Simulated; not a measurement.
# CH6BFN2O: the cost of one run

Method: UKS revPBE/STO-3G.

**1. The structure to begin with**

Bond lengths: N1–B2 1.534 Å, B2–O3 1.440 Å, B2–N4 1.555 Å, N4–C5 1.527 Å, C5–F6 1.410 Å, N1–H7 0.995 Å, N1–H8 1.040 Å, O3–H9 1.022 Å, N4–H10 0.998 Å, C5–H11 1.103 Å, C5–H12 1.096 Å. Angles (14 of 16 angles, heavy atoms first): N1–B2–O3 118.8°, N1–B2–N4 122.8°, O3–B2–N4 118.2°, B2–N4–C5 106.6°, N4–C5–F6 109.8°, B2–N1–H7 108.7°, B2–N1–H8 103.1°, B2–O3–H9 107.2°, B2–N4–H10 106.6°, C5–N4–H10 105.7°, N4–C5–H11 113.1°, N4–C5–H12 106.8°, F6–C5–H11 108.6°, F6–C5–H12 106.7°.

As a file:

```xyz
12

N    -0.2665   -1.6607    0.3269
B     0.3878   -0.2976    0.5884
O     0.8579    0.0025    1.9162
N     0.6847    0.7242   -0.5449
C    -0.6680    1.1835   -1.0836
F    -1.3388    1.9449   -0.1049
H     0.3698   -2.3766    0.5947
H    -1.0947   -1.6482    0.9557
H     1.8169   -0.3433    1.9816
H     1.1103    0.2103   -1.2871
H    -1.3207    0.3471   -1.3870
H    -0.4619    1.8587   -1.9221
```

**2. Preparing the start**

Input file input.yaml:

```yaml
crystal:
  periodic: [false, false, false]
  atoms:
    - { symbol: "N", position_ang: [-0.2665, -1.6607, 0.3269] }
    - { symbol: B, position_ang: [0.3878, -0.2976, 0.5884] }
    - { symbol: O, position_ang: [0.8579, 0.0025, 1.9162] }
    - { symbol: "N", position_ang: [0.6847, 0.7242, -0.5449] }
    - { symbol: C, position_ang: [-0.668, 1.1835, -1.0836] }
    - { symbol: F, position_ang: [-1.3388, 1.9449, -0.1049] }
    - { symbol: H, position_ang: [0.3698, -2.3766, 0.5947] }
    - { symbol: H, position_ang: [-1.0947, -1.6482, 0.9557] }
    - { symbol: H, position_ang: [1.8169, -0.3433, 1.9816] }
    - { symbol: H, position_ang: [1.1103, 0.2103, -1.2871] }
    - { symbol: H, position_ang: [-1.3207, 0.3471, -1.387] }
    - { symbol: H, position_ang: [-0.4619, 1.8587, -1.9221] }
magnetization:
  spin_polarized: true
basis:
  gaussian: { orbitals: STO-3G }
hamiltonian:
  xc: revpbe
relax:
  f_tol: 0.02
  max_steps: 40
output:
  orbitals: {}
```

Run with:

```console
$ dft run input.yaml --threads 1 --pin off --max-ram 2048MiB --backend cpu --events-out ev --progress --plain --runs-dir out
```

Q: Estimate wall time and peak memory on 1 thread of Arm Neoverse V2, shared host.

About 1.9 min, with a peak of 0.2 GiB.
